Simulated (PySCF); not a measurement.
# C₅H₁₁F₂N: a tour of settings, part 3 of 3

PySCF 2.14.0. Atoms count from 0. Earlier steps stand in the parts before.

### 4 Shielding tensors: PBE0/pcSseg-0 in cyclohexane

What the job is given:

```
{"job": {"kind": "nmr", "xc": "PBE0", "basis": "pcSseg-0", "solvent": "cyclohexane", "pop": false, "grid": 1}, "charge": 0, "multiplicity": 1}
C      2.598752    -0.651430    -0.672636
C      1.510242     0.087319     0.090960
N      0.200748    -0.392023    -0.321456
C     -0.904033     0.137395     0.459530
C     -1.219358     1.577170     0.056009
C     -2.126157    -0.738304     0.183839
F     -1.906277    -2.014580     0.594113
F     -3.205957    -0.309347     0.878369
H      2.442094    -0.540049    -1.741824
H      3.575608    -0.250570    -0.415882
H      2.582918    -1.711750    -0.428905
H      1.669311    -0.035550     1.177336
H      1.563408     1.154971    -0.137086
H      0.196601    -1.407363    -0.267397
H     -0.709134     0.094809     1.549136
H     -2.149845     1.898416     0.516238
H     -0.426203     2.243293     0.379853
H     -1.310288     1.638423    -1.025046
H     -2.392233    -0.771581    -0.882613
```

Method: GIAO PBE0/pcSseg-0 NMR shielding, non-relativistic, IEF-PCM cyclohexane.

Log:

```text
final grid: 68816 points
cycle   1  E = -449.9682479307  dE =  8.150e-01  |g| = 6.597e-01  |ddm| = 4.081e+00
cycle   2  E = -449.9149647447  dE =  5.328e-02  |g| = 9.048e-01  |ddm| = 1.458e+00
cycle   3  E = -450.0569789628  dE = -1.420e-01  |g| = 4.340e-02  |ddm| = 7.945e-01
cycle   4  E = -450.0572771173  dE = -2.982e-04  |g| = 2.556e-02  |ddm| = 7.665e-02
cycle   5  E = -450.0574216379  dE = -1.445e-04  |g| = 1.783e-03  |ddm| = 2.902e-02
cycle   6  E = -450.0574219945  dE = -3.566e-07  |g| = 1.410e-03  |ddm| = 4.547e-03
cycle   7  E = -450.0574223970  dE = -4.025e-07  |g| = 1.064e-04  |ddm| = 1.525e-03
cycle   8  E = -450.0574224003  dE = -3.257e-09  |g| = 3.104e-05  |ddm| = 2.416e-04
cycle   9  E = -450.0574224005  dE = -2.185e-10  |g| = 1.119e-05  |ddm| = 4.764e-05
converged SCF energy = -450.0574224005

GIAO shielding tensors (ppm)
atom      isotropic    diamagn.    paramagn.     s11        s22        s33       span
  0 C      176.725     245.194     -68.468    161.546    172.442    196.188     34.642
  1 C      149.509     242.451     -92.942    119.854    147.508    181.164     61.311
  2 N      215.759     320.875    -105.116    175.043    218.833    253.402     78.359
  3 C      131.466     239.444    -107.977    114.237    121.414    158.748     44.511
  4 C      176.403     246.555     -70.152    154.629    177.035    197.546     42.917
  5 C       59.301     249.026    -189.725     35.862     69.199     72.841     36.979
  6 F      345.987     475.494    -129.507    256.356    354.066    427.538    171.181
  7 F      342.383     470.981    -128.598    244.183    348.468    434.498    190.315
  8 H       31.597      28.370       3.227     27.169     29.922     37.699     10.530
  9 H       31.944      28.786       3.158     27.273     29.013     39.547     12.274
 10 H       31.991      28.915       3.077     27.703     30.626     37.645      9.942
 11 H       30.759      30.645       0.114     25.939     30.167     36.171     10.232
 12 H       30.319      30.749      -0.430     24.168     31.527     35.262     11.093
 13 H       33.539      35.085      -1.547     23.400     35.870     41.346     17.946
 14 H       30.402      30.460      -0.058     28.044     29.395     33.767      5.723
 15 H       31.794      30.678       1.116     26.259     30.765     38.359     12.099
 16 H       31.381      29.626       1.755     26.147     30.709     37.287     11.139
 17 H       32.166      29.452       2.715     28.451     29.746     38.302      9.852
 18 H       26.689      28.512      -1.823     24.814     25.940     29.312      4.498
```

Run time: 6.2 s. Hardware: 1 thread of Arm Neoverse V2, shared host; peak memory 0.67 GiB.

No reference compound was run at this level, so shieldings alone are listed. Atoms listed in one row are averaged.

| atoms | environment | σ (ppm) |
| --- | --- | --- |
| C5 | sp3 CH bonded to 2 F | 59.3 |
| C3 | sp3 CH bonded to N | 131.5 |
| C1 | sp3 CH2 bonded to N | 149.5 |
| C4 | methyl carbon | 176.4 |
| C0 | methyl carbon | 176.7 |
| H18 | hydrogen on an sp3 CH bonded to 2 F | 26.69 |
| H12 | hydrogen on an sp3 CH2 bonded to N | 30.32 |
| H14 | hydrogen on an sp3 CH bonded to N | 30.40 |
| H11 | hydrogen on an sp3 CH2 bonded to N | 30.76 |
| H15, H16, H17 | hydrogen on a methyl carbon | 31.78 |
| H8, H9, H10 | hydrogen on a methyl carbon | 31.84 |
| H13 | hydrogen on an amine nitrogen | 33.54 |
| N2 | amine nitrogen | 215.8 |
| F7 | fluorine of a CF2 group | 342.4 |
| F6 | fluorine of a CF2 group | 346.0 |

### 5 NMR shieldings: PBE0/ANO-RCC-VDZP

Same as in step 4 but for these lines:

```diff
@@ -1,4 +1,4 @@
-{"job": {"kind": "nmr", "xc": "PBE0", "basis": "pcSseg-0", "solvent": "cyclohexane", "pop": false, "grid": 1}, "charge": 0, "multiplicity": 1}
+{"job": {"kind": "nmr", "xc": "PBE0", "basis": "ANO-RCC-VDZP", "pop": false, "scf": {"max_cycle": 65}}, "charge": 0, "multiplicity": 1}
 C      2.598752    -0.651430    -0.672636
-C      1.510242     0.087319     0.090960
+C      1.727944    -0.060431    -0.061759
 N      0.200748    -0.392023    -0.321456
```

Method: GIAO PBE0/ANO-RCC-VDZP NMR shielding, non-relativistic, gas phase.

Log:

```text
final grid: 149336 points
cycle   1  E = -451.0050463624  dE =  1.149e+00  |g| = 7.640e-01  |ddm| = 5.755e+00
cycle   2  E = -450.9130283465  dE =  9.202e-02  |g| = 1.057e+00  |ddm| = 1.456e+00
cycle   3  E = -451.1221691608  dE = -2.091e-01  |g| = 8.460e-02  |ddm| = 8.436e-01
cycle   4  E = -451.1234512120  dE = -1.282e-03  |g| = 3.209e-02  |ddm| = 9.756e-02
cycle   5  E = -451.1236785277  dE = -2.273e-04  |g| = 7.103e-03  |ddm| = 3.534e-02
cycle   6  E = -451.1236884082  dE = -9.881e-06  |g| = 2.822e-03  |ddm| = 1.026e-02
cycle   7  E = -451.1236900404  dE = -1.632e-06  |g| = 5.875e-04  |ddm| = 3.075e-03
cycle   8  E = -451.1236901100  dE = -6.960e-08  |g| = 1.523e-04  |ddm| = 6.278e-04
cycle   9  E = -451.1236901147  dE = -4.702e-09  |g| = 4.399e-05  |ddm| = 1.633e-04
cycle  10  E = -451.1236901151  dE = -4.418e-10  |g| = 1.404e-05  |ddm| = 5.833e-05
converged SCF energy = -451.1236901151

GIAO shielding tensors (ppm)
atom      isotropic    diamagn.    paramagn.     s11        s22        s33       span
  0 C      183.561     241.025     -57.463    178.227    181.344    191.113     12.887
  1 C      130.965     245.107    -114.142    101.872    135.282    155.742     53.871
  2 N      167.678     313.460    -145.783    125.988    175.200    201.845     75.857
  3 C      130.208     243.812    -113.604    119.010    121.603    150.011     31.001
  4 C      173.875     241.298     -67.424    153.280    175.430    192.914     39.635
  5 C       64.085     240.351    -176.266     44.642     73.024     74.589     29.948
  6 F      330.807     469.895    -139.088    240.327    358.476    393.619    153.292
  7 F      330.922     465.354    -134.432    229.323    353.011    410.431    181.107
  8 H       29.497      29.163       0.334     25.033     27.449     36.009     10.976
  9 H       28.952      27.319       1.633     24.335     26.609     35.913     11.579
 10 H       29.770      29.285       0.485     25.092     27.971     36.247     11.155
 11 H       26.078      29.966      -3.887     21.680     26.042     30.513      8.833
 12 H       25.904      30.857      -4.954     19.856     28.068     29.787      9.931
 13 H       31.192      36.371      -5.180     22.523     34.524     36.528     14.004
 14 H       28.561      32.387      -3.826     26.096     27.621     31.965      5.869
 15 H       30.476      29.183       1.294     25.571     29.489     36.369     10.798
 16 H       30.409      31.304      -0.894     25.519     29.583     36.125     10.606
 17 H       31.122      31.031       0.091     28.164     28.578     36.623      8.458
 18 H       26.337      30.115      -3.778     25.022     25.727     28.261      3.239
```

It took 41 s on 1 thread of Arm Neoverse V2, shared host; peak memory 0.87 GiB.

The run ended normally, but its values are not to be used for the molecule: one atom of the first bond was moved so that the bond is 0.8 times as long. Its HOMO lies at -6.31 eV, against -6.46 eV in step 4 (PBE0/pcSseg-0), a different level, so the two don't compare directly.

### 6 Excited states and response: PBE0/6-311G**

Same as in step 5 but for these lines:

```diff
@@ -1,4 +1,4 @@
-{"job": {"kind": "nmr", "xc": "PBE0", "basis": "ANO-RCC-VDZP", "pop": false, "scf": {"max_cycle": 65}}, "charge": 0, "multiplicity": 1}
+{"job": {"kind": "uv", "xc": "PBE0", "basis": "6-311G**", "nstates": 1, "ntriplets": 0, "tda": true, "scf": {"max_cycle": 52}}, "charge": 0, "multiplicity": 1}
 C      2.598752    -0.651430    -0.672636
-C      1.727944    -0.060431    -0.061759
+C      0.421732     0.826068     0.854556
 N      0.200748    -0.392023    -0.321456
```

Level: TDA PBE0/6-311G**, vertical, gas phase, core orbitals frozen in the response.

Log:

```text
final grid: 149336 points
cycle   1  E = -450.4266535427  dE =  1.205e+00  |g| = 1.015e+00  |ddm| = 3.377e+00
cycle   2  E = -448.9076797614  dE =  1.519e+00  |g| = 2.561e+00  |ddm| = 3.595e+00
cycle   3  E = -450.6086102732  dE = -1.701e+00  |g| = 4.986e-01  |ddm| = 3.103e+00
cycle   4  E = -450.6548007281  dE = -4.619e-02  |g| = 2.398e-01  |ddm| = 6.801e-01
cycle   5  E = -450.6680639108  dE = -1.326e-02  |g| = 8.487e-02  |ddm| = 3.347e-01
cycle   6  E = -450.6701056723  dE = -2.042e-03  |g| = 2.701e-02  |ddm| = 1.379e-01
cycle   7  E = -450.6703207499  dE = -2.151e-04  |g| = 1.051e-02  |ddm| = 4.321e-02
cycle   8  E = -450.6703449264  dE = -2.418e-05  |g| = 2.978e-03  |ddm| = 1.270e-02
cycle   9  E = -450.6703474963  dE = -2.570e-06  |g| = 7.780e-04  |ddm| = 3.969e-03
cycle  10  E = -450.6703476370  dE = -1.407e-07  |g| = 1.931e-04  |ddm| = 1.185e-03
cycle  11  E = -450.6703476466  dE = -9.622e-09  |g| = 7.343e-05  |ddm| = 2.736e-04
cycle  12  E = -450.6703476489  dE = -2.276e-09  |g| = 2.460e-05  |ddm| = 1.648e-04
cycle  13  E = -450.6703476491  dE = -2.129e-10  |g| = 1.657e-05  |ddm| = 4.959e-05
converged SCF energy = -450.6703476491

Static polarisability (au): isotropic 100.018, principal 67.198 78.385 154.472

Singlet excitations
state   eV       nm        f      main configurations
  1   2.0653    600.3   0.01019   H-1->L 0.66, H->L 0.31
```

Wall time 26 s (1 thread of Arm Neoverse V2, shared host); peak memory 0.91 GiB.

A normal end doesn't make this result sound: one atom of the first bond was moved so that the bond is 2.0 times as long. Its HOMO lies at -5.54 eV, against -6.46 eV in step 4 (PBE0/pcSseg-0), a different level, so the two don't compare directly.

### 7 Side by side: spin-spin couplings

Couplings (Hz), each a mean over the pairs like the one named, with basis size and wall time:

| run | C5–F7 | C5–F6 | F6–F7 | C5–H18 | C1–H12 | C3–H14 | C1–H11 | functions | time |
| --- | --- | --- | --- | --- | --- | --- | --- | --- | --- |
| PBE0/STO-3G | -233.6 | -230.2 | 189.6 | 122.2 | 110.1 | 108.1 | 106.0 | 51 | 6.7 s |
| PBE0/IGLO-II | -316.5 | -314.4 | 246.2 | 170.2 | 126.0 | 125.1 | 120.6 | 242 | 73 s |

### 8 Results

This closing draws on all 3 parts.

```
                                       quantity                                                                                       value
    largest coupling of the table (PBE0/STO-3G)                                                                    ¹J(C,F) C5–F7, -233.6 Hz
shieldings of C, H (PBE0/pcSseg-0, cyclohexane)  C5 59.3, C3 131.5, C1 149.5, C4 176.4, C0 176.7, H18 26.7, H12 30.3, H14 30.4 ppm and more
        range of J(C5,F7), mean over like pairs                                                                         -316.5 to -233.6 Hz
                  property runs in this session                                             5, of which 0 failed and 3 gave unsound results
```

In words: Single values in the summary come from the first run of each kind that ended normally (PBE0/STO-3G; PBE0/pcSseg-0), which need not be the best level. A minimal basis gives no usable values, so read them as a test of settings alone. Of the pairs tabulated at PBE0/STO-3G, C5–F7 couples most strongly (-233.6 Hz; Fermi contact -215.8 Hz). Couplings across rotatable bonds belong to this one conformer; where others are populated, the observed values are averages. Density functionals describe couplings to fluorine poorly, F–F couplings above all, so those rows are rough. At PBE0/pcSseg-0: Shielding is most anisotropic at F7 (span 190 ppm, paramagnetic term -129 ppm). The coupling C5–F7, as a mean over pairs of its kind, runs from -316.5 Hz (PBE0/IGLO-II) to -233.6 Hz (PBE0/STO-3G). Couplings from bases without tight functions are rough.
